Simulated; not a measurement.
# Ba2FeMoO6: the cost of one run

Method: DFT PBE+U (U_eff = 4 eV on Fe 3d), scalar-relativistic, plane waves, PAW.

## 1. The starting structure

It takes space group Fm-3m (No. 225, cubic). Conventional cell: a = 8.069 Å, b = 8.069 Å, c = 8.069 Å, α = 90.00°, β = 90.00°, γ = 90.00°. Around Ba (site symmetry -43m) lie 12 O at 2.85 Å. Fe (site symmetry m-3m) has 6 O at 2.07 Å as nearest neighbours. Mo (site symmetry m-3m) is surrounded by 6 O at 1.96 Å. O (site symmetry 4mm) has 1 Mo at 1.96 Å and 1 Fe at 2.07 Å as nearest neighbours.

Structure file:

```
CELL_PARAMETERS angstrom
0.00000 4.03450 4.03450
4.03450 0.00000 4.03450
4.03450 4.03450 0.00000
ATOMIC_POSITIONS crystal
Ba 0.25000 0.25000 0.25000
Ba 0.75000 0.75000 0.75000
Fe 0.50000 0.50000 0.50000
Mo 0.00000 0.00000 0.00000
O 0.75680 0.24320 0.24320
O 0.24320 0.75680 0.24320
O 0.24320 0.75680 0.75680
O 0.75680 0.24320 0.75680
O 0.24320 0.24320 0.75680
O 0.75680 0.75680 0.24320
```

Starting moments: Fe 4.00 μB.

## 2. First run, at the start cell

input.yaml reads:

```yaml
crystal:
  lattice:
    - [0.0, 4.0345, 4.0345]
    - [4.0345, 0.0, 4.0345]
    - [4.0345, 4.0345, 0.0]
  atoms:
    - { symbol: Ba, position: [0.25, 0.25, 0.25] }
    - { symbol: Ba, position: [0.75, 0.75, 0.75] }
    - { symbol: Fe, position: [0.5, 0.5, 0.5], spin: 4.0 }
    - { symbol: Mo, position: [0.0, 0.0, 0.0] }
    - { symbol: O, position: [0.7568, 0.2432, 0.2432] }
    - { symbol: O, position: [0.2432, 0.7568, 0.2432] }
    - { symbol: O, position: [0.2432, 0.7568, 0.7568] }
    - { symbol: O, position: [0.7568, 0.2432, 0.7568] }
    - { symbol: O, position: [0.2432, 0.2432, 0.7568] }
    - { symbol: O, position: [0.7568, 0.7568, 0.2432] }
basis:
  ecutwfc: 420
  ecutrho_ratio: 4
kpoints:
  mp_grid: { grid: [3, 3, 3] }
hamiltonian:
  xc: pbe
  hubbard: { sites: [{ species: Fe, l: d, u_eff: 4.0 }] }
scf:
  occupations: { method: gaussian, width: 0.05 }
output:
  forces: true
  stress: true
  eigenvalues: true
  populations: true
  hubbard: { sites: [{ species: Fe, l: d }] }
magnetization:
  spin_polarized: true
```

The run is started by

```console
$ dft run input.yaml --threads 8 --pin off --max-ram 22528MiB --backend cpu --events-out ev --progress --plain --runs-dir out
```

What time and memory should one allow on 8 threads of Arm Neoverse V1, shared host?

About 33 s, with a peak of 1 GiB.
